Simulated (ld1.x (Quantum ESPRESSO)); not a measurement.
# Be: generating and testing a PAW potential, part 2 of 2

Task: generate the file, and judge it by its errors in other configurations, its logarithmic derivatives, its ghosts and its cutoff.

ld1.x (Quantum ESPRESSO) 7.5; PBE, scalar-relativistic. The steps go on from the part before.

## (3) Testing the new file in other configurations

Be.test.in

```
 &input
   title='Be', zed=4., rel=1, dft='PBE', iswitch=2,
   config='[He] 2s1 2p0 3d-2'
 /
 &test
   file_pseudo='Be.UPF', nconf=8,
   configts(1)='1s2 2s1 2p0',
   configts(2)='1s2 2s2 2p0',
   configts(3)='1s2 2s0 2p0',
   configts(4)='1s2 2s1.5 2p0',
   configts(5)='1s2 2s0 2p1',
   configts(6)='1s1 2s2 2p0',
   configts(7)='1s2 2s0 2p2',
   configts(8)='1s2 2s1 2p1'
 /
```

Launch:

```console
$ ld1.x < Be.test.in > Be.test.out
```

Be.test.out, the pseudopotential blocks, each with the warnings that came before it:

```text
     Warning: n=1, l=0 expected 0 nodes, found 1
     ---------------------- Testing the pseudopotential ----------------------

     Be
     scalar relativistic calculation

     atomic number is  4.00   valence charge is  4.00
     dft =SLA  PW   PBX  PBC   lsd =0 sic =0 latt =0  beta=0.20 tr2=1.0E-14
     mesh =1041 r(mesh) = 100.85720 xmin = -7.00 dx = 0.01250

     n l     nl             e AE (Ry)        e PS (Ry)    De AE-PS (Ry)
     1 0     1S   1( 2.00)       -8.65727       -8.65722       -0.00005
     2 0     2S   1( 1.00)       -1.00697       -1.00697       -0.00000
     2 1     2P   1( 0.00)       -0.71855       -0.71855       -0.00000

     eps = 9.6E-16  iter =  4

     Etot =     -28.563987 Ry,     -14.281994 Ha,    -388.632847 eV
     Etotps =   -28.563989 Ry,     -14.281995 Ha,    -388.632875 eV

     Ekin =      28.464690 Ry,      14.232345 Ha,     387.281841 eV
     Encl =     -63.660916 Ry,     -31.830458 Ha,    -866.150890 eV
     Ehrt =      11.624345 Ry,       5.812173 Ha,     158.157271 eV
     Ecxc =      -4.992109 Ry,      -2.496054 Ha,     -67.921098 eV

     ---------------------- End of pseudopotential test ----------------------

     ---------------------- Testing the pseudopotential ----------------------

     Be
     scalar relativistic calculation

     atomic number is  4.00   valence charge is  4.00
     dft =SLA  PW   PBX  PBC   lsd =0 sic =0 latt =0  beta=0.20 tr2=1.0E-14
     mesh =1041 r(mesh) = 100.85720 xmin = -7.00 dx = 0.01250

     n l     nl             e AE (Ry)        e PS (Ry)    De AE-PS (Ry)
     1 0     1S   1( 2.00)       -7.80651       -7.80580       -0.00072
     2 0     2S   1( 2.00)       -0.41231       -0.41227       -0.00004
     2 1     2P   1( 0.00)       -0.14836       -0.14904        0.00068

     eps = 2.6E-16  iter =  9

     Etot =     -29.265949 Ry,     -14.632974 Ha,    -398.183519 eV
     Etotps =   -29.265931 Ry,     -14.632965 Ha,    -398.183272 eV
     dEtot_ae =      -0.701961 Ry
     dEtot_ps =      -0.701941 Ry,   Delta E=      -0.000020 Ry

     Ekin =      29.147871 Ry,      14.573936 Ha,     396.576989 eV
     Encl =     -67.315913 Ry,     -33.657957 Ha,    -915.879658 eV
     Ehrt =      14.342665 Ry,       7.171332 Ha,     195.141897 eV
     Ecxc =      -5.440553 Ry,      -2.720277 Ha,     -74.022501 eV

     ---------------------- End of pseudopotential test ----------------------

     ---------------------- Testing the pseudopotential ----------------------

     Be
     scalar relativistic calculation

     atomic number is  4.00   valence charge is  4.00
     dft =SLA  PW   PBX  PBC   lsd =0 sic =0 latt =0  beta=0.20 tr2=1.0E-14
     mesh =1041 r(mesh) = 100.85720 xmin = -7.00 dx = 0.01250

     n l     nl             e AE (Ry)        e PS (Ry)    De AE-PS (Ry)
     1 0     1S   1( 2.00)       -9.72259       -9.72325        0.00066
     2 0     2S   1( 0.00)       -1.53571       -1.53565       -0.00006
     2 1     2P   1( 0.00)       -1.27415       -1.26514       -0.00901  !

     eps = 2.1E-15  iter =  5

     Etot =     -27.244797 Ry,     -13.622399 Ha,    -370.684352 eV
     Etotps =   -27.244784 Ry,     -13.622392 Ha,    -370.684164 eV
     dEtot_ae =       1.319190 Ry
     dEtot_ps =       1.319206 Ry,   Delta E=      -0.000016 Ry

     Ekin =      27.147897 Ry,      13.573949 Ha,     369.365956 eV
     Encl =     -58.902829 Ry,     -29.451415 Ha,    -801.413818 eV
     Ehrt =       9.059428 Ry,       4.529714 Ha,     123.259792 eV
     Ecxc =      -4.549279 Ry,      -2.274640 Ha,     -61.896095 eV

     ---------------------- End of pseudopotential test ----------------------

     ---------------------- Testing the pseudopotential ----------------------

     Be
     scalar relativistic calculation

     atomic number is  4.00   valence charge is  4.00
     dft =SLA  PW   PBX  PBC   lsd =0 sic =0 latt =0  beta=0.20 tr2=1.0E-14
     mesh =1041 r(mesh) = 100.85720 xmin = -7.00 dx = 0.01250

     n l     nl             e AE (Ry)        e PS (Ry)    De AE-PS (Ry)
     1 0     1S   1( 2.00)       -8.20191       -8.20147       -0.00044
     2 0     2S   1( 1.50)       -0.69809       -0.69806       -0.00003
     2 1     2P   1( 0.00)       -0.41669       -0.41649       -0.00021

     eps = 6.3E-15  iter =  7

     Etot =     -28.989532 Ry,     -14.494766 Ha,    -394.422676 eV
     Etotps =   -28.989529 Ry,     -14.494764 Ha,    -394.422629 eV
     dEtot_ae =      -0.425545 Ry
     dEtot_ps =      -0.425539 Ry,   Delta E=      -0.000006 Ry

     Ekin =      28.882102 Ry,      14.441051 Ha,     392.961014 eV
     Encl =     -65.636053 Ry,     -32.818027 Ha,    -893.023998 eV
     Ehrt =      12.988800 Ry,       6.494400 Ha,     176.721628 eV
     Ecxc =      -5.224377 Ry,      -2.612189 Ha,     -71.081274 eV

     ---------------------- End of pseudopotential test ----------------------

     ---------------------- Testing the pseudopotential ----------------------

     Be
     scalar relativistic calculation

     atomic number is  4.00   valence charge is  4.00
     dft =SLA  PW   PBX  PBC   lsd =0 sic =0 latt =0  beta=0.20 tr2=1.0E-14
     mesh =1041 r(mesh) = 100.85720 xmin = -7.00 dx = 0.01250

     n l     nl             e AE (Ry)        e PS (Ry)    De AE-PS (Ry)
     1 0     1S   1( 2.00)       -8.69537       -8.69852        0.00314
     2 0     2S   1( 0.00)       -1.01051       -1.01131        0.00081
     2 1     2P   1( 1.00)       -0.72432       -0.72487        0.00055

     eps = 4.2E-16  iter =  8

     Etot =     -28.276661 Ry,     -14.138331 Ha,    -384.723579 eV
     Etotps =   -28.276590 Ry,     -14.138295 Ha,    -384.722605 eV
     dEtot_ae =       0.287326 Ry
     dEtot_ps =       0.287400 Ry,   Delta E=      -0.000074 Ry

     Ekin =      28.149577 Ry,      14.074789 Ha,     382.994511 eV
     Encl =     -63.009444 Ry,     -31.504722 Ha,    -857.287156 eV
     Ehrt =      11.518278 Ry,       5.759139 Ha,     156.714156 eV
     Ecxc =      -4.935002 Ry,      -2.467501 Ha,     -67.144116 eV

     ---------------------- End of pseudopotential test ----------------------

     ---------------------- Testing the pseudopotential ----------------------

     Be
     scalar relativistic calculation

     atomic number is  4.00   valence charge is  4.00
     dft =SLA  PW   PBX  PBC   lsd =0 sic =0 latt =0  beta=0.20 tr2=1.0E-14
     mesh =1041 r(mesh) = 100.85720 xmin = -7.00 dx = 0.01250

     n l     nl             e AE (Ry)        e PS (Ry)    De AE-PS (Ry)
     1 0     1S   1( 1.00)      -11.12149      -11.13579        0.01430  !
     2 0     2S   1( 2.00)       -1.32596       -1.32621        0.00025
     2 1     2P   1( 0.00)       -1.03401       -0.99980       -0.03421  !

     eps = 6.4E-15  iter = 19

     Etot =     -19.837384 Ry,      -9.918692 Ha,    -269.901353 eV
     Etotps =   -19.829398 Ry,      -9.914699 Ha,    -269.792697 eV
     dEtot_ae =       8.726604 Ry
     dEtot_ps =       8.734592 Ry,   Delta E=      -0.007988 Ry

     Ekin =      19.337992 Ry,       9.668996 Ha,     263.106782 eV
     Encl =     -42.879241 Ry,     -21.439621 Ha,    -583.401799 eV
     Ehrt =       6.916253 Ry,       3.458126 Ha,      94.100415 eV
     Ecxc =      -3.204401 Ry,      -1.602200 Ha,     -43.598096 eV

     ---------------------- End of pseudopotential test ----------------------

     ---------------------- Testing the pseudopotential ----------------------

     Be
     scalar relativistic calculation

     atomic number is  4.00   valence charge is  4.00
     dft =SLA  PW   PBX  PBC   lsd =0 sic =0 latt =0  beta=0.20 tr2=1.0E-14
     mesh =1041 r(mesh) = 100.85720 xmin = -7.00 dx = 0.01250

     n l     nl             e AE (Ry)        e PS (Ry)    De AE-PS (Ry)
     1 0     1S   1( 2.00)       -8.00017       -8.00948        0.00931  !
     2 0     2S   1( 0.00)       -0.48384       -0.48657        0.00273
     2 1     2P   1( 2.00)       -0.21601       -0.21964        0.00364

     eps = 7.7E-15  iter = 16

     Etot =     -28.732990 Ry,     -14.366495 Ha,    -390.932239 eV
     Etotps =   -28.734577 Ry,     -14.367289 Ha,    -390.953842 eV
     dEtot_ae =      -0.169002 Ry
     dEtot_ps =      -0.170588 Ry,   Delta E=       0.001586 Ry

     Ekin =      28.557427 Ry,      14.278713 Ha,     388.543586 eV
     Encl =     -65.760238 Ry,     -32.880119 Ha,    -894.713618 eV
     Ehrt =      13.738956 Ry,       6.869478 Ha,     186.928025 eV
     Ecxc =      -5.270723 Ry,      -2.635361 Ha,     -71.711835 eV

     ---------------------- End of pseudopotential test ----------------------

     ---------------------- Testing the pseudopotential ----------------------

     Be
     scalar relativistic calculation

     atomic number is  4.00   valence charge is  4.00
     dft =SLA  PW   PBX  PBC   lsd =0 sic =0 latt =0  beta=0.20 tr2=1.0E-14
     mesh =1041 r(mesh) = 100.85720 xmin = -7.00 dx = 0.01250

     n l     nl             e AE (Ry)        e PS (Ry)    De AE-PS (Ry)
     1 0     1S   1( 2.00)       -7.91087       -7.91467        0.00380
     2 0     2S   1( 1.00)       -0.45311       -0.45497        0.00186
     2 1     2P   1( 1.00)       -0.18631       -0.18897        0.00266

     eps = 1.1E-15  iter = 12

     Etot =     -29.000445 Ry,     -14.500222 Ha,    -394.571149 eV
     Etotps =   -29.001142 Ry,     -14.500571 Ha,    -394.580635 eV
     dEtot_ae =      -0.436457 Ry
     dEtot_ps =      -0.437152 Ry,   Delta E=       0.000695 Ry

     Ekin =      28.861436 Ry,      14.430718 Ha,     392.679847 eV
     Encl =     -66.527515 Ry,     -33.263757 Ha,    -905.152949 eV
     Ehrt =      14.013337 Ry,       7.006668 Ha,     190.661160 eV
     Ecxc =      -5.348400 Ry,      -2.674200 Ha,     -72.768693 eV

     ---------------------- End of pseudopotential test ----------------------
```

Energies count from the reference configuration 1s2 2s1 2p0; the error is all-electron less pseudo.

| valence configuration | charge | ΔE all-electron (eV) | error AE − PS (meV) |
| --- | --- | --- | --- |
| 1s2 2s2 2p0 | 0 | -9.551 | -0.3 |
| 1s2 2s0 2p0 | +2 | 17.948 | -0.2 |
| 1s2 2s1.5 2p0 | +0.5 | -5.790 | -0.1 |
| 1s2 2s0 2p1 | +1 | 3.909 | -1.0 |
| 1s1 2s2 2p0 | +1 | 118.731 | -109 |
| 1s2 2s0 2p2 | 0 | -2.299 | +22 |
| 1s2 2s1 2p1 | 0 | -5.938 | +9.5 |

## (4) Scattering by logarithmic derivatives

Taken from the files of the generation run. The phase is arctan(r·u′/u) with u = r·R, unwrapped, with energies in Ry. A pole is an energy at which the radial function vanishes at the test radius. The pseudo phase is shifted by a multiple of π to meet the all-electron one at the reference energy. Levels narrower than the energy grid can be missing from the poles. Left out: p, where the overlap operator is not positive , so their phases aren't trusted. The last column is the largest difference on the grid between −1 and +1 Ry.

| channel | radius (bohr) | reference (Ry) | poles AE | poles PS | window around the reference with phases within 0.05 rad (Ry) | largest difference near zero (rad) |
| --- | --- | --- | --- | --- | --- | --- |
| s | 4.24 | -1.01 | -0.92, 1.22, 4.55 | -0.92, 1.22, 4.58 | below 2.6 | 0.002 |
| d | 4.24 | 0.30 | 0.57, 2.98 | 0.57, 2.98 | below 1.4 | 0.017 |

Phases (rad) along the scan:

| E (Ry) | d AE | d PS | s AE | s PS |
| --- | --- | --- | --- | --- |
| -11.00 | 1.499 | 1.499 | 1.498 | 1.498 |
| -10.52 | 1.497 | 1.497 | 1.496 | 1.496 |
| -10.04 | 1.495 | 1.495 | 1.494 | 1.494 |
| -9.56 | 1.493 | 1.493 | 1.492 | 1.492 |
| -9.08 | 1.491 | 1.491 | 1.490 | 1.490 |
| -8.60 | 1.489 | 1.489 | 1.487 | 1.487 |
| -8.12 | 1.487 | 1.487 | 1.484 | 1.484 |
| -7.64 | 1.484 | 1.484 | 1.482 | 1.482 |
| -7.16 | 1.481 | 1.481 | 1.478 | 1.478 |
| -6.68 | 1.478 | 1.478 | 1.475 | 1.475 |
| -6.20 | 1.474 | 1.474 | 1.471 | 1.471 |
| -5.72 | 1.470 | 1.470 | 1.466 | 1.466 |
| -5.24 | 1.465 | 1.465 | 1.460 | 1.460 |
| -4.76 | 1.459 | 1.459 | 1.454 | 1.454 |
| -4.28 | 1.453 | 1.453 | 1.447 | 1.447 |
| -3.80 | 1.445 | 1.445 | 1.437 | 1.437 |
| -3.32 | 1.435 | 1.435 | 1.425 | 1.425 |
| -2.84 | 1.423 | 1.423 | 1.409 | 1.409 |
| -2.36 | 1.407 | 1.407 | 1.387 | 1.387 |
| -1.88 | 1.384 | 1.383 | 1.348 | 1.348 |
| -1.40 | 1.348 | 1.347 | 1.245 | 1.245 |
| -0.92 | 1.278 | 1.276 | -1.566 | -1.566 |
| -0.44 | 1.063 | 1.057 | -1.911 | -1.911 |
| 0.04 | -0.843 | -0.850 | -2.862 | -2.861 |
| 0.52 | -1.547 | -1.548 | -4.442 | -4.442 |
| 1.00 | -1.745 | -1.753 | -4.662 | -4.662 |
| 1.48 | -2.341 | -2.446 | -4.761 | -4.761 |
| 1.96 | -4.384 | -4.404 | -4.864 | -4.862 |
| 2.44 | -4.619 | -4.621 | -5.145 | -5.136 |
| 2.92 | -4.704 | -4.704 | -7.234 | -7.208 |
| 3.40 | -4.767 | -4.771 | -7.687 | -7.683 |
| 3.88 | -4.851 | -4.880 | -7.786 | -7.784 |
| 4.36 | -5.118 | -5.822 | -7.837 | -7.835 |
| 4.84 | -7.318 | -7.654 | -7.877 | -7.875 |

## (5) Cutoff and ghost test in a Bessel basis

A separate test, outside the generator: the pseudo-atom's Hamiltonian at the reference potential is diagonalised in spherical Bessel functions j_l(qr) that vanish at 20 bohr, with q² up to the cutoff.

No cutoffs are read. The overlap operator is not positive in p (lowest eigenvalue -0.032), so the test is not defined there. The ghost test is not conclusive.

## (6) Summary of results

What follows sums up all 2 parts.

```
                                                quantity                      value
                                                 cutoffs             not determined
                                            bound ghosts             not determined
                            largest test error (AE − PS)  -109 meV, for 1s1 2s2 2p0
largest phase difference near zero energy, channels read                  0.017 rad
         lowest eigenvalue of the overlap (Bessel basis)                 -0.032 (p)
               density cutoff estimated by the generator                     817 Ry
```

**Reading.** The overlap operator is not positive definite in p, so a plane-wave run would break down once the basis is large enough. The worst unpolarised test, 1s1 2s2 2p0, is off by 109 meV on 118.7 eV; by total energies transferability rates as fair for so large an energy. That test lies far up in energy; among those under 40 eV, nearer to bonding, the largest error is 22 meV. No cutoffs are read. Ghosts could not be judged. Near zero energy the phases of the channels with partial waves that could be evaluated agree within 0.017 rad.

Time and hardware: the calculation behind this took 1.4 s of wall time on one thread (processor not recorded).
